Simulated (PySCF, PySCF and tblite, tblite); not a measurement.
**C₄H₇F₃O: conformers and averaged spectra**

Aim: find the conformers of C₄H₇F₃O (`COCCC(F)(F)F`), weigh them, and average their properties.

Computed with tblite 0.8.0 (tight binding) and PySCF 2.14.0 (DFT, with response routines of our own); each step states its level. Atoms count from 0 throughout.

## (1) The molecule as given

15 atoms, charge 0, multiplicity 1; geometry from: MMFF94s geometry.

Bonds of the start (Å): C0–H10 1.10, C0–H8 1.09, C0–H9 1.09, C0–O1 1.42, C2–C3 1.50, C2–H11 1.09, C2–H12 1.11, C3–C4 1.50, C3–H13 1.10, C3–H14 1.11, C4–F5 1.36, C4–F6 1.34, C4–F7 1.35, O1–C2 1.44.

## (2) GFN2-xTB relaxation, conformer 1

Job settings and geometry (Å):

```
{"job": {"xc": "GFN2-xTB", "basis": "xTB", "kind": "relax"}, "charge": 0, "multiplicity": 1}
C     -2.312500    -0.100500     0.318900
O     -1.483700    -0.306800    -0.815700
C     -0.203500     0.337000    -0.691300
C      0.770600    -0.519900     0.062200
C      2.124600     0.125800     0.125800
F      2.622700     0.320900    -1.121500
F      3.003500    -0.636100     0.798500
F      2.071600     1.332200     0.739600
H     -2.525600     0.965900     0.444600
H     -1.873700    -0.502400     1.234200
H     -3.269300    -0.619800     0.141300
H      0.146700     0.490600    -1.715100
H     -0.333800     1.332600    -0.228900
H      0.848000    -1.513600    -0.406500
H      0.409800    -0.698000     1.091900
```

On the command line:

```bash
> OMP_NUM_THREADS=1 python ens_run.py task.json out
```

One launch serves the whole session.

The program printed:

```text
step      E/eV     max force
  0    -827.22015    1.597
  1    -827.27668    0.407
  2    -827.28824    0.238
  3    -827.29632    0.235
  4    -827.29947    0.137
  5    -827.30155    0.108
  6    -827.30310    0.110
  7    -827.30420    0.105
  8    -827.30482    0.059
  9    -827.30525    0.049
 10    -827.30563    0.055
 11    -827.30600    0.056
 12    -827.30634    0.060
 13    -827.30664    0.051
 14    -827.30690    0.043
 15    -827.30712    0.048
 16    -827.30728    0.034
 17    -827.30728    0.034
 18    -827.30734    0.027
 19    -827.30742    0.023
 20    -827.30746    0.024
 21    -827.30756    0.023
 22    -827.30763    0.026
 23    -827.30771    0.032
 24    -827.30778    0.031
 25    -827.30788    0.027
 26    -827.30800    0.027
 27    -827.30813    0.025
 28    -827.30828    0.036
 29    -827.30845    0.045
 30    -827.30867    0.048
 31    -827.30897    0.052
 32    -827.30937    0.054
 33    -827.30990    0.057
 34    -827.31047    0.058
 35    -827.31094    0.046
 36    -827.31123    0.034
 37    -827.31141    0.028
 38    -827.31155    0.034
 39    -827.31165    0.033
 40    -827.31176    0.025
 41    -827.31184    0.020
 42    -827.31192    0.018
 43    -827.31198    0.019
 44    -827.31207    0.023
 45    -827.31215    0.029
 46    -827.31222    0.030
 47    -827.31229    0.027
 48    -827.31238    0.021
 49    -827.31245    0.019
 50    -827.31249    0.015
 51    -827.31252    0.015
 52    -827.31255    0.014
 53    -827.31258    0.017
 54    -827.31262    0.015
 55    -827.31265    0.013
 56    -827.31268    0.014
 57    -827.31272    0.012
 58    -827.31275    0.013
 59    -827.31277    0.014
 60    -827.31280    0.016
 61    -827.31283    0.017
 62    -827.31288    0.015
 63    -827.31292    0.016
 64    -827.31296    0.015
 65    -827.31300    0.015
 66    -827.31306    0.017
 67    -827.31313    0.020
 68    -827.31320    0.017
 69    -827.31325    0.017
 70    -827.31329    0.014
 71    -827.31332    0.013
 72    -827.31334    0.011
 73    -827.31335    0.011
 74    -827.31336    0.010
 75    -827.31338    0.010
 76    -827.31340    0.012
 77    -827.31341    0.012
 78    -827.31343    0.009
 79    -827.31344    0.008
 80    -827.31345    0.008
 81    -827.31346    0.009
 82    -827.31347    0.009
 83    -827.31348    0.008
 84    -827.31349    0.008
 85    -827.31350    0.008
 86    -827.31351    0.008
 87    -827.31352    0.008
 88    -827.31353    0.009
 89    -827.31354    0.009
 90    -827.31355    0.009
 91    -827.31356    0.010
 92    -827.31358    0.009
 93    -827.31361    0.013
 94    -827.31363    0.015
 95    -827.31366    0.013
 96    -827.31368    0.011
 97    -827.31370    0.009
 98    -827.31372    0.010
 99    -827.31373    0.008
100    -827.31374    0.007
101    -827.31374    0.005
102    -827.31375    0.004
```

Gain 0.094 eV; displacement 0.15 Å root mean square.

**GFN2-xTB relaxation, conformer 2**

Job settings and geometry (Å):

```
{"job": {"xc": "GFN2-xTB", "basis": "xTB", "kind": "relax"}, "charge": 0, "multiplicity": 1}
C     -2.546300    -0.268900    -0.095900
O     -1.331400     0.235500    -0.621900
C     -0.213500    -0.118500     0.228600
C      1.036100     0.460600    -0.409400
C      2.238900     0.119400     0.445300
F      3.360000     0.623700    -0.117300
F      2.404500    -1.211000     0.552600
F      2.135700     0.639800     1.686000
H     -2.525400    -1.361500    -0.033100
H     -3.362900     0.027300    -0.770500
H     -2.759000     0.160800     0.889800
H     -0.383600     0.303400     1.226500
H     -0.160400    -1.204700     0.314200
H      0.944900     1.538700    -0.513700
H      1.157800     0.063500    -1.412600
```

The program printed:

```text
step      E/eV     max force
  0    -827.23579    1.472
  1    -827.28211    0.459
  2    -827.29653    0.274
  3    -827.30238    0.194
  4    -827.30480    0.118
  5    -827.30566    0.083
  6    -827.30659    0.085
  7    -827.30700    0.061
  8    -827.30722    0.039
  9    -827.30722    0.039
 10    -827.30730    0.033
 11    -827.30746    0.022
 12    -827.30750    0.025
 13    -827.30764    0.027
 14    -827.30773    0.029
 15    -827.30787    0.028
 16    -827.30799    0.024
 17    -827.30809    0.018
 18    -827.30815    0.020
 19    -827.30820    0.021
 20    -827.30824    0.018
 21    -827.30829    0.019
 22    -827.30836    0.021
 23    -827.30842    0.026
 24    -827.30848    0.020
 25    -827.30853    0.020
 26    -827.30858    0.020
 27    -827.30863    0.025
 28    -827.30867    0.022
 29    -827.30869    0.012
 30    -827.30870    0.008
 31    -827.30871    0.007
 32    -827.30872    0.006
 33    -827.30872    0.003
```

The energy fell by 0.073 eV, and the atoms moved 0.03 Å (root mean square).

GFN2-xTB relaxation, conformer 3:

Job settings and geometry (Å):

```
{"job": {"xc": "GFN2-xTB", "basis": "xTB", "kind": "relax"}, "charge": 0, "multiplicity": 1}
C     -2.294000     0.288700     0.535300
O     -0.958000     0.662400     0.267400
C     -0.291300    -0.285700    -0.566400
C      1.140500     0.151800    -0.785300
C      1.977000    -0.098000     0.463800
F      1.955900    -1.403100     0.804300
F      1.577800     0.630300     1.514800
F      3.275400     0.236000     0.213100
H     -2.743000     1.049600     1.183400
H     -2.348900    -0.674000     1.055800
H     -2.875800     0.244700    -0.398300
H     -0.360000    -1.290000    -0.133300
H     -0.818800    -0.293200    -1.528300
H      1.192400     1.206300    -1.042200
H      1.566300    -0.417900    -1.606000
```

The program printed:

```text
step      E/eV     max force
  0    -827.21402    1.112
  1    -827.24682    0.355
  2    -827.26129    0.245
  3    -827.26563    0.150
  4    -827.26802    0.105
  5    -827.26902    0.090
  6    -827.27011    0.095
  7    -827.27069    0.059
  8    -827.27108    0.049
  9    -827.27140    0.051
 10    -827.27178    0.067
 11    -827.27214    0.048
 12    -827.27248    0.054
 13    -827.27284    0.051
 14    -827.27323    0.069
 15    -827.27356    0.057
 16    -827.27376    0.039
 17    -827.27376    0.039
 18    -827.27383    0.028
 19    -827.27399    0.019
 20    -827.27403    0.016
 21    -827.27408    0.013
 22    -827.27410    0.013
 23    -827.27414    0.016
 24    -827.27416    0.013
 25    -827.27418    0.012
 26    -827.27420    0.013
 27    -827.27423    0.017
 28    -827.27425    0.015
 29    -827.27427    0.012
 30    -827.27429    0.013
 31    -827.27431    0.011
 32    -827.27433    0.016
 33    -827.27435    0.015
 34    -827.27436    0.009
 35    -827.27437    0.007
 36    -827.27438    0.010
 37    -827.27438    0.010
 38    -827.27439    0.006
 39    -827.27439    0.005
 40    -827.27440    0.005
 41    -827.27440    0.005
 42    -827.27440    0.006
 43    -827.27441    0.004
 44    -827.27441    0.005
 45    -827.27442    0.005
 46    -827.27442    0.006
 47    -827.27443    0.006
 48    -827.27443    0.006
 49    -827.27444    0.009
 50    -827.27445    0.009
 51    -827.27446    0.007
 52    -827.27447    0.005
 53    -827.27447    0.006
 54    -827.27448    0.006
 55    -827.27448    0.006
 56    -827.27449    0.006
 57    -827.27449    0.005
 58    -827.27450    0.005
 59    -827.27450    0.004
```

The energy fell by 0.060 eV, and the atoms moved 0.04 Å (root mean square).

## (3) GFN2-xTB relaxation, conformer 4

Job settings and geometry (Å):

```
{"job": {"xc": "GFN2-xTB", "basis": "xTB", "kind": "relax"}, "charge": 0, "multiplicity": 1}
C      2.037000     0.498000    -0.452200
O      0.913800     1.010400     0.269700
C      0.213800     0.004600     1.003600
C     -0.753800    -0.777600     0.117900
C     -1.850300     0.078000    -0.441000
F     -2.551100     0.705900     0.520800
F     -2.726100    -0.691000    -1.136700
F     -1.378700     1.011800    -1.303500
H      1.705900    -0.190900    -1.233300
H      2.731500     0.001800     0.223100
H      2.533500     1.342700    -0.928100
H      0.906100    -0.667200     1.505300
H     -0.361500     0.522400     1.799500
H     -1.203600    -1.579700     0.727000
H     -0.220900    -1.261100    -0.694000
```

The program printed:

```text
step      E/eV     max force
  0    -827.18926    1.158
  1    -827.23867    0.330
  2    -827.25054    0.275
  3    -827.26030    0.200
  4    -827.26327    0.144
  5    -827.26559    0.123
  6    -827.26711    0.121
  7    -827.26802    0.084
  8    -827.26842    0.063
  9    -827.26870    0.055
 10    -827.26896    0.052
 11    -827.26921    0.052
 12    -827.26945    0.039
 13    -827.26945    0.039
 14    -827.26957    0.032
 15    -827.26981    0.023
 16    -827.26987    0.022
 17    -827.27004    0.023
 18    -827.27013    0.027
 19    -827.27025    0.031
 20    -827.27037    0.033
 21    -827.27050    0.030
 22    -827.27059    0.026
 23    -827.27067    0.022
 24    -827.27076    0.027
 25    -827.27087    0.028
 26    -827.27095    0.019
 27    -827.27100    0.018
 28    -827.27105    0.019
 29    -827.27112    0.027
 30    -827.27126    0.035
 31    -827.27149    0.047
 32    -827.27185    0.059
 33    -827.27233    0.078
 34    -827.27288    0.074
 35    -827.27344    0.051
 36    -827.27382    0.043
 37    -827.27407    0.034
 38    -827.27425    0.028
 39    -827.27437    0.026
 40    -827.27443    0.027
 41    -827.27447    0.016
 42    -827.27450    0.016
 43    -827.27455    0.015
 44    -827.27458    0.015
 45    -827.27463    0.015
 46    -827.27467    0.017
 47    -827.27473    0.022
 48    -827.27482    0.028
 49    -827.27494    0.031
 50    -827.27507    0.026
 51    -827.27518    0.024
 52    -827.27528    0.024
 53    -827.27538    0.024
 54    -827.27548    0.024
 55    -827.27557    0.022
 56    -827.27567    0.025
 57    -827.27576    0.025
 58    -827.27584    0.027
 59    -827.27592    0.025
 60    -827.27600    0.023
 61    -827.27611    0.028
 62    -827.27625    0.036
 63    -827.27643    0.035
 64    -827.27650    0.051
 65    -827.27673    0.038
 66    -827.27686    0.030
 67    -827.27708    0.018
 68    -827.27713    0.017
 69    -827.27718    0.013
 70    -827.27720    0.011
 71    -827.27723    0.010
 72    -827.27725    0.012
 73    -827.27726    0.011
 74    -827.27727    0.010
 75    -827.27728    0.007
 76    -827.27730    0.006
 77    -827.27731    0.009
 78    -827.27732    0.009
 79    -827.27733    0.008
 80    -827.27735    0.008
 81    -827.27736    0.008
 82    -827.27737    0.007
 83    -827.27738    0.007
 84    -827.27739    0.006
 85    -827.27740    0.005
 86    -827.27741    0.005
 87    -827.27741    0.005
 88    -827.27742    0.004
```

Gain 0.088 eV; displacement 0.17 Å root mean square.

## (4) DFT optimisation, start 1: PBE0-D3(BJ)/def2-SVP

Job settings and geometry (Å):

```
{"job": {"kind": "geom", "xc": "PBE0", "basis": "def2-SVP", "d3": "d3bj", "grid": 1, "maxiter": 40}, "charge": 0, "multiplicity": 1}
C     -2.311163    -0.147670     0.314779
O     -1.506635    -0.221611    -0.839549
C     -0.240336     0.361494    -0.715010
C      0.739982    -0.488727     0.116329
C      2.120326     0.127974     0.108308
F      2.640898     0.218870    -1.123566
F      2.993475    -0.582596     0.839191
F      2.126994     1.371435     0.615573
H     -2.373433     0.881272     0.687203
H     -1.942232    -0.796240     1.116431
H     -3.301378    -0.483891     0.014675
H      0.139603     0.452653    -1.736418
H     -0.316114     1.365616    -0.271314
H      0.809602    -1.493177    -0.304693
H      0.415999    -0.557413     1.156149
```

The program printed:

```text
step      E/eV     max force
  0    -14434.33567   1.0000
  1    -14434.36770   0.3163
  2    -14434.36950   0.0924
  3    -14434.37086   0.0776
  4    -14434.37096   0.1016
  5    -14434.37138   0.0158
```

Run time: 45 s. Hardware: 1 thread of Arm Neoverse V2, shared host; peak memory 0.55 GiB.

The energy fell by 0.036 eV, and the atoms moved 0.04 Å (root mean square).

## (5) DFT optimisation, start 2: PBE0-D3(BJ)/def2-SVP

Job settings and geometry (Å):

```
{"job": {"kind": "geom", "xc": "PBE0", "basis": "def2-SVP", "d3": "d3bj", "grid": 1, "maxiter": 40}, "charge": 0, "multiplicity": 1}
C     -2.558788    -0.263698    -0.102448
O     -1.331421     0.217788    -0.590330
C     -0.243875    -0.120206     0.232710
C      0.827603     0.954830     0.052954
C      2.040656     0.664048     0.907305
F      2.993777     1.595908     0.763699
F      2.611535    -0.513103     0.607076
F      1.749090     0.617061     2.216704
H     -2.556701    -1.358075    -0.032640
H     -3.317661     0.054838    -0.813136
H     -2.783990     0.152501     0.886781
H     -0.558979    -0.166812     1.287313
H      0.159596    -1.106135    -0.048082
H      0.426572     1.928396     0.337656
H      1.139097     0.995396    -0.991589
```

The program printed:

```text
step      E/eV     max force
  0    -14434.34534   1.0137
  1    -14434.39168   0.3942
  2    -14434.40500   0.3687
  3    -14434.41356   0.1444
  4    -14434.40139   0.7859
  5    -14434.41672   0.1560
  6    -14434.42051   0.0929
  7    -14434.41948   0.2699
  8    -14434.42134   0.0868
  9    -14434.42213   0.1178
 10    -14434.42250   0.0681
 11    -14434.42279   0.0349
 12    -14434.42306   0.0324
 13    -14434.42315   0.0116
```

Run time: 1.7 min. Hardware: 1 thread of Arm Neoverse V2, shared host; peak memory 0.55 GiB.

The energy fell by 0.078 eV, and the atoms moved 0.24 Å (root mean square).

## (6) DFT optimisation, start 3: PBE0-D3(BJ)/def2-SVP

Job settings and geometry (Å):

```
{"job": {"kind": "geom", "xc": "PBE0", "basis": "def2-SVP", "d3": "d3bj", "grid": 1, "maxiter": 40}, "charge": 0, "multiplicity": 1}
C     -2.288637     0.294354     0.539166
O     -0.965815     0.649892     0.227911
C     -0.319369    -0.286226    -0.596002
C      1.168294    -0.292522    -0.248252
C      1.440488    -0.996050     1.067960
F      0.989411    -2.262710     1.067842
F      0.896718    -0.396728     2.127116
F      2.762282    -1.072711     1.310521
H     -2.673902     1.079820     1.184807
H     -2.328144    -0.666197     1.066649
H     -2.904771     0.226428    -0.366217
H     -0.747649    -1.290867    -0.452837
H     -0.442285    -0.011272    -1.655871
H      1.522520     0.734821    -0.155147
H      1.738539    -0.812254    -1.018664
```

The program printed:

```text
step      E/eV     max force
  0    -14434.33148   1.0498
  1    -14434.37257   0.3583
  2    -14434.38092   0.2632
  3    -14434.37504   0.6917
  4    -14434.38623   0.1326
  5    -14434.39188   0.1417
  6    -14434.39440   0.2701
  7    -14434.39658   0.2941
  8    -14434.39994   0.1370
  9    -14434.40120   0.2241
 10    -14434.40281   0.0992
 11    -14434.40309   0.0572
 12    -14434.40356   0.0810
 13    -14434.40386   0.0506
 14    -14434.40399   0.0145
```

Run time: 1.9 min. Hardware: 1 thread of Arm Neoverse V2, shared host; peak memory 0.56 GiB.

The energy fell by 0.073 eV, and the atoms moved 0.29 Å (root mean square).

## (7) DFT optimisation, start 4: PBE0-D3(BJ)/def2-SVP

Job settings and geometry (Å):

```
{"job": {"kind": "geom", "xc": "PBE0", "basis": "def2-SVP", "d3": "d3bj", "grid": 1, "maxiter": 40}, "charge": 0, "multiplicity": 1}
C      1.944792     0.534221    -0.482421
O      0.945757     1.001287     0.394115
C      0.229901     0.006992     1.067755
C     -0.724854    -0.816266     0.182496
C     -1.772395     0.052332    -0.487793
F     -2.451685     0.807214     0.385439
F     -2.690179    -0.703420    -1.123881
F     -1.267516     0.875265    -1.410970
H      1.521378     0.085497    -1.386820
H      2.594956    -0.196024     0.014255
H      2.528422     1.407467    -0.765239
H      0.916682    -0.694860     1.566011
H     -0.349769     0.537068     1.828393
H     -1.249652    -1.546419     0.799761
H     -0.180249    -1.342365    -0.603012
```

The program printed:

```text
step      E/eV     max force
  0    -14434.34128   1.1562
  1    -14434.37868   0.2676
  2    -14434.37885   0.1895
  3    -14434.38215   0.0917
  4    -14434.38281   0.1019
  5    -14434.38307   0.0137
```

Run time: 46 s. Hardware: 1 thread of Arm Neoverse V2, shared host; peak memory 0.56 GiB.

The energy fell by 0.042 eV, and the atoms moved 0.06 Å (root mean square).

## (8) Shieldings, conformer 1: PBE0/pcSseg-1

Job settings and geometry (Å):

```
{"job": {"xc": "PBE0", "basis": "pcSseg-1", "kind": "nmr", "pop": true}, "charge": 0, "multiplicity": 1}
C     -2.293426    -0.160552     0.303326
O     -1.495390    -0.224675    -0.839634
C     -0.244929     0.379615    -0.715269
C      0.735261    -0.456255     0.102451
C      2.124746     0.116030     0.111485
F      2.643465     0.173021    -1.121666
F      2.951174    -0.619017     0.860039
F      2.141666     1.362549     0.602921
H     -2.411062     0.879855     0.664178
H     -1.899676    -0.768967     1.139902
H     -3.285144    -0.551532     0.038717
H      0.151278     0.502574    -1.734516
H     -0.332206     1.390518    -0.269748
H      0.792838    -1.471861    -0.315776
H      0.416991    -0.543313     1.151680
```

The program printed:

```text
coarse grid: 13032 points
cycle   1  E = -530.5581794191  dE =  1.147e+00  |g| = 9.799e-01  |ddm| = 3.235e+00
cycle   2  E = -530.3886353045  dE =  1.695e-01  |g| = 1.449e+00  |ddm| = 1.465e+00
cycle   3  E = -530.7199076479  dE = -3.313e-01  |g| = 8.115e-02  |ddm| = 9.588e-01
cycle   4  E = -530.7208223480  dE = -9.147e-04  |g| = 4.601e-02  |ddm| = 7.776e-02
cycle   5  E = -530.7212303259  dE = -4.080e-04  |g| = 9.129e-03  |ddm| = 3.560e-02
cycle   6  E = -530.7212418752  dE = -1.155e-05  |g| = 3.173e-03  |ddm| = 6.908e-03
cycle   7  E = -530.7212437241  dE = -1.849e-06  |g| = 3.183e-04  |ddm| = 2.393e-03
final grid: 128456 points
cycle   8  E = -530.7959707677  dE = -4.188e-05  |g| = 1.138e-02  |ddm| = 2.616e-02
cycle   9  E = -530.7959488007  dE =  2.197e-05  |g| = 1.618e-02  |ddm| = 1.647e-02
cycle  10  E = -530.7959953212  dE = -4.652e-05  |g| = 1.191e-03  |ddm| = 9.913e-03
cycle  11  E = -530.7959956235  dE = -3.024e-07  |g| = 2.041e-04  |ddm| = 1.220e-03
cycle  12  E = -530.7959956311  dE = -7.585e-09  |g| = 8.074e-05  |ddm| = 2.160e-04
cycle  13  E = -530.7959956320  dE = -8.981e-10  |g| = 2.033e-05  |ddm| = 5.916e-05
converged SCF energy = -530.7959956320

GIAO shielding tensors (ppm)
atom      isotropic    diamagn.    paramagn.     s11        s22        s33       span
  0 C      127.247     245.275    -118.027     90.424    109.288    182.029     91.606
  1 O      322.241     393.811     -71.570    279.247    321.896    365.580     86.334
  2 C      117.881     246.079    -128.198     87.197     97.315    169.131     81.935
  3 C      150.981     252.764    -101.783    128.180    151.999    172.764     44.584
  4 C       53.270     245.102    -191.832     49.956     52.236     57.618      7.663
  5 F      262.991     473.063    -210.072    171.150    273.944    343.880    172.729
  6 F      251.228     470.670    -219.443    163.722    249.135    340.826    177.104
  7 F      262.442     474.907    -212.465    172.209    273.222    341.897    169.688
  8 H       28.505      29.081      -0.575     25.217     25.906     34.393      9.175
  9 H       27.988      30.171      -2.183     23.725     26.631     33.606      9.882
 10 H       27.600      27.639      -0.039     23.691     25.178     33.932     10.242
 11 H       27.317      29.977      -2.660     21.845     28.715     31.389      9.544
 12 H       28.096      31.326      -3.230     23.163     29.879     31.247      8.085
 13 H       29.522      30.715      -1.194     25.645     29.339     33.581      7.936
 14 H       28.907      31.965      -3.058     24.251     30.206     32.265      8.014
```

Wall time 15 s (1 thread of Arm Neoverse V2, shared host); peak memory 1 GiB.

This run: HOMO -7.82 eV, LUMO 1.31 eV; dipole 2.13 D.

## (9) Single-point energy, conformer 1: PBE0/def2-TZVP

Changed since step 8:

```diff
@@ -1,2 +1,2 @@
-{"job": {"xc": "PBE0", "basis": "pcSseg-1", "kind": "nmr", "pop": true}, "charge": 0, "multiplicity": 1}
+{"job": {"xc": "PBE0", "basis": "def2-TZVP", "kind": "sp"}, "charge": 0, "multiplicity": 1}
 C     -2.293426    -0.160552     0.303326
```

The program printed:

```text
coarse grid: 13032 points
cycle   1  E = -530.8977531227  dE =  1.149e+00  |g| = 1.008e+00  |ddm| = 2.917e+00
cycle   2  E = -530.7005998102  dE =  1.972e-01  |g| = 1.529e+00  |ddm| = 1.506e+00
cycle   3  E = -531.0633959781  dE = -3.628e-01  |g| = 9.263e-02  |ddm| = 1.020e+00
cycle   4  E = -531.0645425310  dE = -1.147e-03  |g| = 5.460e-02  |ddm| = 9.453e-02
cycle   5  E = -531.0650819083  dE = -5.394e-04  |g| = 1.128e-02  |ddm| = 4.039e-02
cycle   6  E = -531.0651004761  dE = -1.857e-05  |g| = 3.329e-03  |ddm| = 8.418e-03
cycle   7  E = -531.0651025741  dE = -2.098e-06  |g| = 4.473e-04  |ddm| = 2.900e-03
final grid: 128456 points
cycle   8  E = -531.0651389833  dE = -1.034e-04  |g| = 1.073e-02  |ddm| = 6.400e-02
cycle   9  E = -531.0651205499  dE =  1.843e-05  |g| = 1.494e-02  |ddm| = 1.429e-02
cycle  10  E = -531.0651603683  dE = -3.982e-05  |g| = 1.435e-03  |ddm| = 8.628e-03
cycle  11  E = -531.0651607569  dE = -3.887e-07  |g| = 3.219e-04  |ddm| = 1.558e-03
cycle  12  E = -531.0651607788  dE = -2.186e-08  |g| = 9.180e-05  |ddm| = 3.601e-04
cycle  13  E = -531.0651607801  dE = -1.308e-09  |g| = 2.475e-05  |ddm| = 7.965e-05
cycle  14  E = -531.0651607802  dE = -8.640e-11  |g| = 6.723e-06  |ddm| = 1.848e-05
converged SCF energy = -531.0651607802
```

Wall time 16 s (1 thread of Arm Neoverse V2, shared host); peak memory 1.1 GiB.

Key values: HOMO -7.86 eV, LUMO 1.13 eV; dipole 2.09 D.

(Continued in part 2 of 3.)
